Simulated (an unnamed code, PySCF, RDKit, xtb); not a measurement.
**Solving Si2H5OF, step by step**

Only the formula Si2H5OF is given. Aim: find the structure of lowest free energy at 400 K, then its properties.

Plan: many cheap relaxations first (GFN2-xTB), then density-functional screening, relaxation at r2SCAN-D4/def2-SVP, vibrations and a final energy. The numbers are computed, not measured.

7 further runs of the same task are left out: 7 set aside as unsound or not needed.

## Step 1: Drawing up candidates

A program enumerates the bonding patterns with one Lewis structure each (two rings at most, one unusual centre or charged pair), with their diastereomers. O–O, O–halogen and N–halogen bonds and N–N–N chains are not drawn. That gives 7 candidates.

| label | SMILES | spin |
| --- | --- | --- |
| c027 | O[Si@H](F)[SiH3] | singlet |
| c087 | O[SiH2][SiH2]F | singlet |
| c411 | F[SiH-][OH+][SiH3] | singlet |
| c515 | F[SiH2]O[SiH3] | singlet |
| c579 | F[SiH2][OH+][SiH2-] | singlet |
| c591 | [OH2+][SiH-][SiH2]F | singlet |
| c606 | [OH2+][Si-](F)[SiH3] | singlet |

Candidates are built by distance geometry, with a force field where one applies, in up to four conformers (letters a to d). 16 starts with atoms placed at random are added, to find patterns that the rules miss.

**Question.** With final energies at CCSD(T)/def2-SVP + MP2/def2-TZVPP - MP2/def2-SVP, which structure will this search put lowest in free energy, and by what margin?

| quantity | value |
| --- | --- |
| lowest structure found | F[SiH2]O[SiH3], singlet, C1 |
| next finalist | O[SiH2][SiH2]F, singlet, 38.6 kcal/mol higher in G |
| share at equilibrium, among the finalists | 100.0 % |
| harmonic wavenumbers, lowest and highest (r2SCAN-D4/def2-SVP) | 33 and 2290 cm⁻¹ |
| rotational constants, same geometry | 0.4013, 0.06981, 0.06295 cm⁻¹ |
| dipole moment (PBE0/def2-TZVPD) | 1.31 D |
| HOMO energy (PBE0/def2-TZVPD) | -9.02 eV |
| LUMO energy (PBE0/def2-TZVPD) | -0.34 eV |
| HOMO–LUMO gap (PBE0/def2-TZVPD) | 8.69 eV |
| lowest excitation (TD-CAM-B3LYP/def2-SVPD) | 7.65 eV (f = 0.001) |
| strongest of the states computed, same level | 8.82 eV (f = 0.086) |
| lowest triplet excitation, same level, Tamm-Dancoff | 7.25 eV |
| vertical ionisation energy | 11.05 eV |
| vertical electron affinity | -1.02 eV (unbound: the value depends on the basis) |
| vertical triplet less singlet | +6.98 eV |

`F[SiH2]O[SiH3]` comes out lowest. Among the finalists first place is clear (38.6 kcal/mol); structures outside the list aren't covered. GFN2-xTB, HF/STO-3G, r2SCAN-D4/def2-SVP, r2SCAN-D4/def2-SVP, relaxed, HF/def2-SVP and MP2/def2-SVP already put its bonding pattern lowest among the structures in one piece. The search is not exhaustive (a finite list of starts, one conformer a finalist), so a lower isomer can't be ruled out. Patterns outside the rules of the enumeration were met only by chance.
